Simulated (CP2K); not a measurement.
# BCNF2 (SMILES N#CB(F)F): AM1

What is the vertical electron affinity of BCNF2 at AM1? 

The calculation is run with CP2K 2026.2.

5 further runs of the same task are left out: 2 that didn't finish, 3 set aside as unsound or not needed. Runs told in other sessions of the task aren't counted.

## (1) The system as given

BCNF2: 5 atoms, total charge 0, spin state singlet. As SMILES, `N#CB(F)F`. The shape is that of a PBE0-D4/def2-TZVP optimisation.

Bond lengths: N1–C2 1.150 Å, C2–B3 1.543 Å, B3–F4 1.306 Å, B3–F5 1.306 Å. Angles: N1–C2–B3 180.0°, C2–B3–F4 119.9°, C2–B3–F5 119.9°, F4–B3–F5 120.2°.

## (2) The energy at AM1

job.inp reads:

```
&GLOBAL
    PROJECT job
    RUN_TYPE ENERGY
    PRINT_LEVEL MEDIUM
&END GLOBAL
&FORCE_EVAL
    METHOD Quickstep
    &DFT
        ! Quickstep
        &QS
            METHOD AM1
            EPS_DEFAULT 1.0E-10
            &SE
                &COULOMB
                    CUTOFF [angstrom] 50
                    RC_RANGE [angstrom] 0
                &END COULOMB
                &EXCHANGE
                    CUTOFF [angstrom] 50
                    RC_RANGE [angstrom] 0
                &END EXCHANGE
            &END SE
        &END QS
        &POISSON
            PERIODIC NONE
            POISSON_SOLVER ANALYTIC
        &END POISSON
        &SCF
            SCF_GUESS ATOMIC
            EPS_SCF 1.0E-07
            MAX_SCF 80
            ADDED_MOS 2
            &DIAGONALIZATION
                ALGORITHM STANDARD
            &END DIAGONALIZATION
            &MIXING
                METHOD DIRECT_P_MIXING
                ALPHA 0.4
            &END MIXING
        &END SCF
        ! extra output
        &PRINT
            &MOMENTS
                PERIODIC F
                REFERENCE COM
                MAX_MOMENT 1
            &END MOMENTS
            &MO ON
                ENERGIES T
                OCCUPATION_NUMBERS T
                NDIGITS 6
                &EACH
                    QS_SCF 0
                &END EACH
                ADD_LAST NUMERIC
            &END MO
            &HIRSHFELD OFF
            &END HIRSHFELD
        &END PRINT
    &END DFT
    &SUBSYS
        ! box in angstrom
        &CELL
            ABC 10.2 11.1 9.7
            PERIODIC NONE
        &END CELL
        &COORD
            N      4.016850     7.083800     5.721450
            C      4.412550     6.098900     5.279750
            B      4.943950     4.776700     4.686650
            F      6.183150     4.421300     4.894250
            F      4.153250     4.016200     3.978550
        &END COORD
    &END SUBSYS
&END FORCE_EVAL
```

On the command line:

```
$ OMP_NUM_THREADS=1 cp2k.psmp job.inp > job.out
```

The program printed:

```text
CP2K| version string:                                       CP2K version 2026.2
[...]
 GLOBAL| Method name                                                        CP2K
[...]
 GLOBAL| Run type                                                         ENERGY
[...]
                             - Atoms:                                          5
[...]
                             - Spherical basis functions:                     20
[...]
 Number of electrons:                                                         26
[...]
     1 P_Mix/Diag. 0.40E+00    0.0     0.75451571       -44.8977094899 -4.49E+01
[...]
    16 DIIS/Diag.  0.50E-07    0.0     0.00000006       -50.6291636112 -1.06E-12
  *** SCF run converged in    16 steps ***
  Core-core repulsion energy [eV]:                           1603.25717591876605
  Core Hamiltonian energy [eV]:                             -2272.68292551625018
  Two-electron integral energy [eV]:                        -1416.52771152641139
  Electronic energy [eV]:                                   -2980.94678127945599
  Total energy [eV]:                                        -1377.68960536068994
  Atomic reference energy [eV]:                              1371.35540678457187
  Heat of formation [kcal/mol]:                              -146.07010081442240
[...]
 SE_DIPOLE| Moment [Debye]         -0.51139260       1.27274119       0.57096097
 SE_DIPOLE| Derivative [a.u.]       0.00000000       0.00000000       0.00000000
 ENERGY| Total FORCE_EVAL ( QS ) energy [hartree]            -50.629163611197605
[...]
```

Run time: 0.26 s. Hardware: 1 thread of Arm Neoverse V1, shared host.

## (3) The doublet anion

molecule.inp reads:

```
&GLOBAL
 PROJECT_NAME molecule
 RUN_TYPE ENERGY
 PRINT_LEVEL MEDIUM
&END GLOBAL

&FORCE_EVAL
 METHOD Quickstep
 &DFT
  CHARGE -1
  MULTIPLICITY 2
  UNRESTRICTED_KOHN_SHAM T
  &QS
   METHOD AM1
   EPS_DEFAULT 1.0E-10
   &SE
    &COULOMB
     CUTOFF [angstrom] 50
     RC_RANGE [angstrom] 0
    &END COULOMB
    &EXCHANGE
     CUTOFF [angstrom] 50
     RC_RANGE [angstrom] 0
    &END EXCHANGE
   &END SE
  &END QS
  ! cluster boundary conditions
  &POISSON
   PERIODIC NONE
   POISSON_SOLVER ANALYTIC
  &END POISSON
  &SCF
   SCF_GUESS ATOMIC
   EPS_SCF 1.0E-07
   MAX_SCF 80
   ADDED_MOS 2
   &DIAGONALIZATION
    ALGORITHM STANDARD
   &END DIAGONALIZATION
   &MIXING
    METHOD DIRECT_P_MIXING
    ALPHA 0.4
   &END MIXING
  &END SCF
  &PRINT
   &MOMENTS
    PERIODIC F
    REFERENCE COM
    MAX_MOMENT 1
   &END MOMENTS
   &MO ON
    ENERGIES T
    OCCUPATION_NUMBERS T
    NDIGITS 6
    &EACH
     QS_SCF 0
    &END EACH
    ADD_LAST NUMERIC
   &END MO
   &HIRSHFELD OFF
   &END HIRSHFELD
  &END PRINT
 &END DFT
 &SUBSYS
  ! box in angstrom
  &CELL
   ABC [angstrom] 10.2 11.1 9.7
   PERIODIC NONE
  &END CELL
  &COORD
   N      4.016850     7.083800     5.721450
   C      4.412550     6.098900     5.279750
   B      4.943950     4.776700     4.686650
   F      6.183150     4.421300     4.894250
   F      4.153250     4.016200     3.978550
  &END COORD
 &END SUBSYS
&END FORCE_EVAL
```

On the command line:

```
$ OMP_NUM_THREADS=1 cp2k.psmp molecule.inp > molecule.out
```

The program printed:

```text
CP2K| version string:                                       CP2K version 2026.2
[...]
 GLOBAL| Method name                                                        CP2K
[...]
 GLOBAL| Run type                                                         ENERGY
[...]
                             - Atoms:                                          5
[...]
                             - Spherical basis functions:                     20
[...]
 Number of electrons:                                                         14
[...]
     1 P_Mix/Diag. 0.40E+00    0.0     0.36251971       -45.2754084442 -4.53E+01
[...]
    54 DIIS/Diag.  0.55E-07    0.0     0.00000009       -50.6216639833 -7.11E-14
  *** SCF run converged in    54 steps ***
  Core-core repulsion energy [eV]:                           1603.25717591876605
  Core Hamiltonian energy [eV]:                             -2315.41579385266823
  Two-electron integral energy [eV]:                        -1330.65382434626872
  Electronic energy [eV]:                                   -2980.74270602580236
  Total energy [eV]:                                        -1377.48553010703631
  Atomic reference energy [eV]:                              1371.35540678457187
  Heat of formation [kcal/mol]:                              -141.36401329337431
[...]
 SE_DIPOLE| Moment [Debye]         -1.33647556       3.32642832       1.49152493
 SE_DIPOLE| Derivative [a.u.]       0.00000000       0.00000000       0.00000000
 ENERGY| Total FORCE_EVAL ( QS ) energy [hartree]            -50.621663983294468
[...]
```

Wall time 0.36 s (1 thread of Arm Neoverse V1, shared host).

## (4) Results

At AM1:

| quantity | value |
| --- | --- |
| singlet BCNF2: total energy | -50.62916 Eh |
| singlet BCNF2: dipole moment | 1.49 D |
| singlet BCNF2: HOMO energy | -13.44 eV |
| singlet BCNF2: LUMO energy | 0.35 eV |
| singlet BCNF2: HOMO–LUMO gap | 13.79 eV |
| singlet BCNF2: heat of formation | -146.1 kcal/mol |
| doublet anion: total energy | -50.62166 Eh |
| doublet anion: HOMO energy (highest over α and β) | 0.05 eV |
| doublet anion: LUMO energy (lowest over α and β) | 7.62 eV |
| doublet anion: heat of formation | -141.4 kcal/mol |
| vertical electron affinity (to the doublet anion) | -0.204 eV |

**Reading.** The anion lies 0.20 eV (19.7 kJ/mol) above the neutral: the electron isn't bound at this level. 
